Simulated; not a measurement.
# Pt: which structure wins at one pressure, part 2 of 4

Which of fcc, bcc, hcp, diamond, omega, beta tin has the lowest enthalpy for Pt at one common pressure? The runs shown use LAPW. Companion runs by PAW are cited.

DFT PBE; a cell built from a prototype (fcc type), not taken from measurement.

### Step 3. Bcc relaxed under pressure, LAPW

The input, input.yaml:

```yaml
crystal:
  lattice:
    - [-1.3419226558, 1.3419226558, 1.3419226558]
    - [1.3419226558, -1.3419226558, 1.3419226558]
    - [1.3419226558, 1.3419226558, -1.3419226558]
  atoms:
    - { symbol: Pt, position: [0.0, 0.0, 0.0] }
kpoints:
  mp_grid: { grid: [20, 20, 20] }
scf:
  occupations: { method: fermi_dirac, width: 0.08 }
hamiltonian:
  xc: pbe
  pseudopotentials: { kind: all_electron, lapw: { basis_error: 0.0005 } }
output:
  forces: true
  stress: true
  eigenvalues: true
relax:
  f_tol: 0.005
  max_steps: 12
  cell: { p_target: 420.0, stress_tol: 0.21 }
```

The run is started by

```bash
dft run input.yaml --threads 1 --pin off --max-ram 3584MiB --backend cpu --events-out ev --progress --plain --runs-dir out
```

The log of the run:

```text
The last accepted step is kept in <dir> (removed where the run ends without a failure and the disk answers)
LAPW: plane waves up to 11.233 Å⁻¹, error target 5.0e-4 eV per atom; small_component_spin mean_spin; Pt in spheres of 1.127 Å, 48 of its electrons in bands, Dirac shells []
Engine: dft
Pseudopotentials: kind: all_electron
Pseudopotential: Pt, LAPW, valence charge 48, Koelling and Harmon's equation, gaussian nucleus
Functional definition: PBE
  parameter kappa = 0.804
  parameter beta = 0.06672455060314922
  exchange = pbe_x(kappa = kappa, mu = beta*pi^2/3)
  correlation = pbe_c(beta = beta)
Crystal: 1 atoms, lattice volume = 9.666 Å³
Basis set: ecut = 480.70652781936474 eV, 225 PW (Γ), exchange–correlation at level 2
Bands: 29, of which v1, the nominal top of the filled ones, is band 24 counted from 1 (23 counted from 0)
Symmetry: 48 space group operations
Space group: Im-3m (ITA 229), of the structure as read, at distance tolerance 2.1e-5 Å
k-points: 256 of 8000
Non-local potential: Pt, projectors of the file, none
Initial density: superposition of atomic densities (chi_scale 0.1, normalization cell)
Initial wavefunctions: plane waves of lowest kinetic energy (no species holds an atomic orbital)
Functional: x = pbe(κ = 0.804, μ = 0.2195149727645171), c = pbe(β = 0.06672455060314922)
iter 1 solved again at ethr=1.77e-4 eV; its pass at ethr=1.00e-1 eV (dr2=8.47e-2 eV) is discarded
SCF iter   1: F=—  HF=-500952.395258 eV  |F-HF|=—  |Δ(HF+E_count)|=         —  Δρ=4.26e-2  dr2=8.47e-2  ethr=1.77e-4  ⟨swp⟩=3.0  Hψ=46701  notcnv=0
preconditioner: auto → Kerker (q_TF=auto, 3.564 Å⁻¹)  [metal: Δε(μ)=0.035 eV  Ē_g=22.312 eV  σ=0.080 eV  W_gap=0.11  n_scr=12 (ndim 8)  ℏωp=37.8 eV  f_vac=0.000  D(μ)=0.31/eV (n_scr^D=0)]
SCF iter   2: F=—  HF=-500952.307983 eV  |F-HF|=—  |Δ(HF+E_count)|=   8.73e-2  Δρ=2.08e-2  dr2=2.45e-2  ethr=1.77e-4  ⟨swp⟩=2.0  Hψ=22384  notcnv=0
SCF iter   3: F=—  HF=-500952.299661 eV  |F-HF|=—  |Δ(HF+E_count)|=   8.32e-3  Δρ=1.13e-2  dr2=8.65e-3  ethr=5.10e-5  ⟨swp⟩=2.0  Hψ=21283  notcnv=0
SCF iter   4: F=—  HF=-500952.297632 eV  |F-HF|=—  |Δ(HF+E_count)|=         —  Δρ=5.61e-3  dr2=2.43e-3  ethr=1.80e-5  ⟨swp⟩=2.0  Hψ=21283  notcnv=0
the basis was enlarged: its passes take 1.3 MiB over the memory plan, 1 of 1 planned eigensolver slots
iter 5 solved again at ethr=4.68e-7 eV; its pass at ethr=5.06e-6 eV (dr2=2.24e-4 eV) is discarded
SCF iter   5: F=—  HF=-500952.297686 eV  |F-HF|=—  |Δ(HF+E_count)|=   5.44e-5  Δρ=1.75e-3  dr2=2.24e-4  ethr=4.68e-7  ⟨swp⟩=2.0  Hψ=36425  notcnv=0
SCF iter   6: F=—  HF=-500952.297714 eV  |F-HF|=—  |Δ(HF+E_count)|=   2.77e-5  Δρ=2.97e-4  dr2=3.35e-6  ethr=4.67e-7  ⟨swp⟩=2.0  Hψ=21284  notcnv=0
SCF iter   7: F=-500952.297714 eV  HF=-500952.297714 eV  |F-HF|=5.53e-9  |Δ(HF+E_count)|=   2.43e-7  Δρ=4.11e-5  dr2=6.26e-8  ethr=6.97e-9  ⟨swp⟩=2.0  Hψ=21284  notcnv=0
SCF 1 converged in 7 iterations: F = -500952.297714 eV  dr2 = 6.26e-8
relax step   1: F+E_penalty+E_count = -500952.29771438 eV  Δ(F+E_penalty+E_count) = +0.000e0 eV  max|allowed force component| = 0.000e0 eV/Å  Δτ_max = 0.0000 Å  P = +419.353 GPa  Ω = 9.666 Å³  (7 SCF iters, accepted)
Crystal: 1 atoms, lattice volume = 9.656 Å³
Basis set: ecut = 481.05015304270415 eV, 225 PW (Γ), exchange–correlation at level 2
Initial density: handed on by an earlier stage of this run
Initial wavefunctions: those handed on with the density
iter 1 solved again at ethr=4.90e-11 eV; its pass at ethr=1.00e-1 eV (dr2=2.35e-8 eV) is discarded
SCF iter   1: F=—  HF=-500952.270547 eV  |F-HF|=—  |Δ(HF+E_count)|=         —  Δρ=8.30e-5  dr2=3.53e-7  ethr=4.90e-11  ⟨swp⟩=6.0  Hψ=43120  notcnv=0
eigensolver tolerance schedule calibrated: the retry pair's looser diagonalisation under-reported the residual by θ = 0.93 (0.10/decade); ethr = c·dr2/N_el runs at the constant in force after the calibration composes with the one it found (an armed cap, an earlier calibration), c = 9.9e-2
preconditioner: auto → Kerker (q_TF=auto, 3.564 Å⁻¹)  [metal: Δε(μ)=0.065 eV  Ē_g=22.450 eV  σ=0.080 eV  W_gap=0.20  n_scr=12 (ndim 8)  ℏωp=37.8 eV  f_vac=0.000  D(μ)=0.31/eV (n_scr^D=0)]
SCF iter   2: F=-500952.270546 eV  HF=-500952.270546 eV  |F-HF|=8.71e-8  |Δ(HF+E_count)|=   9.16e-7  Δρ=3.03e-5  dr2=5.73e-8  ethr=4.90e-11  ⟨swp⟩=3.0  Hψ=22600  notcnv=0
SCF 2 converged in 2 iterations: F = -500952.270546 eV  dr2 = 5.73e-8
relax step   2: F+E_penalty+E_count = -500952.27054607 eV  Δ(F+E_penalty+E_count) = +2.717e-2 eV  max|allowed force component| = 0.000e0 eV/Å  Δτ_max = 0.0000 Å  P = +421.364 GPa  Ω = 9.656 Å³  (2 SCF iters, rejected (line search))
Crystal: 1 atoms, lattice volume = 9.663 Å³
Basis set: ecut = 480.8171268982668 eV, 225 PW (Γ), exchange–correlation at level 2
iter 1 solved again at ethr=8.28e-11 eV; its pass at ethr=1.00e-1 eV (dr2=3.97e-8 eV) is discarded
SCF iter   1: F=—  HF=-500952.288979 eV  |F-HF|=—  |Δ(HF+E_count)|=         —  Δρ=3.04e-5  dr2=2.84e-8  ethr=8.28e-11  ⟨swp⟩=5.8  Hψ=41460  notcnv=0
preconditioner: auto → Kerker (q_TF=auto, 3.564 Å⁻¹)  [metal: Δε(μ)=0.064 eV  Ē_g=22.437 eV  σ=0.080 eV  W_gap=0.20  n_scr=12 (ndim 8)  ℏωp=37.8 eV  f_vac=0.000  D(μ)=0.31/eV (n_scr^D=0)]
SCF iter   2: F=-500952.288979 eV  HF=-500952.288979 eV  |F-HF|=2.61e-8  |Δ(HF+E_count)|=   2.71e-7  Δρ=1.13e-5  dr2=4.33e-9  ethr=5.92e-11  ⟨swp⟩=3.0  Hψ=22345  notcnv=0
SCF 3 converged in 2 iterations: F = -500952.288979 eV  dr2 = 4.33e-9
relax step   3: F+E_penalty+E_count = -500952.28897891 eV  Δ(F+E_penalty+E_count) = +8.735e-3 eV  max|allowed force component| = 0.000e0 eV/Å  Δτ_max = 0.0000 Å  P = +420.001 GPa  Ω = 9.663 Å³  (2 SCF iters, accepted)
iter 1 solved again at ethr=8.77e-12 eV; its pass at ethr=1.00e-1 eV (dr2=4.21e-9 eV) is discarded
SCF iter   1: F=—  HF=-500952.288979 eV  |F-HF|=—  |Δ(HF+E_count)|=         —  Δρ=1.09e-5  dr2=4.21e-9  ethr=8.77e-12  ⟨swp⟩=3.0  Hψ=35547  notcnv=0
preconditioner: auto → Kerker (q_TF=auto, 3.564 Å⁻¹)  [metal: Δε(μ)=0.064 eV  Ē_g=22.438 eV  σ=0.080 eV  W_gap=0.20  n_scr=12 (ndim 8)  ℏωp=37.8 eV  f_vac=0.000  D(μ)=0.31/eV (n_scr^D=0)]
SCF iter   2: F=-500952.288979 eV  HF=-500952.288979 eV  |F-HF|=4.66e-10  |Δ(HF+E_count)|=   1.66e-8  Δρ=7.27e-6  dr2=1.96e-9  ethr=8.77e-12  ⟨swp⟩=2.0  Hψ=21284  notcnv=0
SCF 4 converged in 2 iterations: F = -500952.288979 eV  dr2 = 1.96e-9
relax step   4: F+E_penalty+E_count = -500952.28897892 eV  Δ(F+E_penalty+E_count) = -1.065e-8 eV  max|allowed force component| = 0.000e0 eV/Å  Δτ_max = 0.0000 Å  P = +420.002 GPa  Ω = 9.663 Å³  stress off target by 1.56e-3 GPa  SCF on the basis re-selected at this cell (its energy is not comparable with the rows above)  (2 SCF iters)
basis re-selected at this cell: Δ(F+E_penalty+E_count) = -1.065e-8 eV, ΔP = +0.000 GPa vs the last step (what re-selecting the basis moved, after the strain that the cell walked since its last selection, with what the two solves' SCF thresholds leave and, on support functions, any second-order correction that the steps lacked; it is no measure of the basis error at this ecutwfc). This SCF's stress stands 1.56e-3 GPa from its target on what of the cell is left free (relax.cell.stress_tol is 2.10e-1 GPa) and its largest allowed force component is 0.00e0 eV/Å (relax.f_tol is 5.00e-3 eV/Å): within both
SCF converged after 2 iterations
Free energy (F): -500952.288979 eV
Harris-Foulkes:  -500952.288979 eV  (|F-HF|=4.66e-10)
Internal energy: -500952.281952 eV  (E = F + TS)
E sigma→0 (E₀):  -500952.285465 eV
Entropy (-TS):   -0.007027 eV (-7.027 meV/atom)
Fermi energy:    48.786988 eV
--- Per-component energies (eV) ---
  E_band       = -5345.556890
  E_kinetic    = 568961.796645
  E_xc         = -9705.519819
  E_electrostatic = -1060208.558777  (all electrons and nuclei)
  E_smearing   = -0.007027  (= −TS)
  E_closure    = 0.000000  (closes the sum)
  E_atoms      = -500951.217831  (free atoms, spherical and without spin; not in F)
  Σ components = -500952.288979   (vs F -500952.288979, Δ=0.00e0)
  Basis errors (estimates in eV, not in F): energy 1.4e-4 per atom: plane waves 1.3e-4 (6.8e-5 summed), levels above the bands 2.6e-135, relativity 3.4e-8, radial functions 1.5e-5, core shells 7.2e-7; eigenvalues (radial functions only) 6.9e-7; not estimated: angular momenta, meshes, grids; target (lapw.basis_error) 5.0e-4; muffin-tin radii Pt 1.127 Å
--- Forces (eV/Å), atoms counted from 1 ---
  atom   1  Pt    -0.00000000    -0.00000000    -0.00000000
  max |Σ_I F_I| component: 5.26e-31 eV/Å
--- Stress (GPa, compression-positive) ---
      420.001560      -0.000000       0.000000
       -0.000000     420.001560       0.000000
        0.000000       0.000000     420.001560
  P = ⅓ Tr σ = 420.0016 GPa (4200.016 kbar)
--- Band table (eV; the first three rows and the last of 256) ---
  k-point 0: bands = ["-468.1399", "-468.1399", "-468.1399", "-255.4712", "-255.4712", "-255.4712", "-255.4061", "-255.4061", "-51.4482", "-19.2645", "-19.2555", "-19.2555", "-19.2555", "-19.1964", "-19.1964", "-19.1964", "-4.7641", "-4.7641", "-4.7641", "33.3805", "41.5119", "41.5119", "41.5119", "46.4008", "46.4008", "64.4748", "64.4748", "64.4748", "82.2106"]
  k-point 1: bands = ["-468.1399", "-468.1399", "-468.1399", "-255.4712", "-255.4712", "-255.4712", "-255.4061", "-255.4061", "-51.4412", "-19.2652", "-19.2553", "-19.2551", "-19.2550", "-19.1968", "-19.1965", "-19.1965", "-4.8252", "-4.7831", "-4.7645", "33.5584", "41.4181", "41.5059", "41.6779", "46.2486", "46.4032", "64.6139", "64.7512", "64.8698", "80.6261"]
  k-point 2: bands = ["-468.1399", "-468.1399", "-468.1399", "-255.4712", "-255.4712", "-255.4712", "-255.4061", "-255.4061", "-51.4209", "-19.2671", "-19.2548", "-19.2541", "-19.2537", "-19.1980", "-19.1969", "-19.1967", "-5.0005", "-4.8378", "-4.7656", "34.0679", "41.1540", "41.4763", "42.1707", "45.8915", "46.4159", "64.9811", "65.5618", "65.9266", "78.1866"]
  k-point 255: bands = ["-468.1399", "-468.1399", "-468.1399", "-255.4711", "-255.4711", "-255.4711", "-255.4061", "-255.4061", "-50.9468", "-19.3161", "-19.2304", "-19.2304", "-19.2304", "-19.2119", "-19.2119", "-19.2119", "-6.3496", "-6.3496", "-6.3496", "35.7872", "35.7872", "50.1582", "50.1582", "50.1582", "58.0706", "58.0706", "58.0706", "70.3704", "75.8759"]
--- Relaxed structure (3 steps of the walk, 2 accepted, 1 SCFs on fresh bases) ---
  F+E_penalty+E_count = -500952.28897892 eV   max|allowed force component| = 0.000e0 eV/Å   (the final SCF, on the basis selected at the relaxed cell)
  cell:  # Å, volume = 9.6626 Å³
    - [-1.3417683102732774, 1.3417683102732774, 1.3417683102732774]
    - [1.3417683102732774, -1.3417683102732774, 1.3417683102732774]
    - [1.3417683102732774, 1.3417683102732774, -1.3417683102732774]
  atoms:
    - { symbol: Pt, position: [0.0, 0.0, 0.0] }
```

Wall time 91 s (1 thread of Intel Xeon Platinum 8488C (Sapphire Rapids), shared host); peak memory 0.7 GiB.

The steps of the relaxation:

```csv
step,energy from step 1 (eV/cell),largest force component (eV/Å),pressure (GPa),volume (Å³)
1,0.0000,0.0000,419.35,9.67
2x,0.0272,0.0000,421.36,9.66
3,0.0087,0.0000,420.00,9.66
4,0.0087,0.0000,420.00,9.66
```

Step 1 is the start. Step 4 repeats the geometry before on a plane-wave basis chosen anew for that cell, so the energy can jump there without any move; the table keeps such jumps. 1 step was tried and not accepted (marked x).

| input's cell | before | after | change |
| --- | --- | --- | --- |
| a (Å) | 2.324 | 2.324 | -0.0 % |
| b (Å) | 2.324 | 2.324 | -0.0 % |
| c (Å) | 2.324 | 2.324 | -0.0 % |
| volume (Å³/atom) | 9.67 | 9.66 | -0.0 % |

This run gives: pressure 420.00 GPa; no gap.

(Continued in part 3 of 4.)
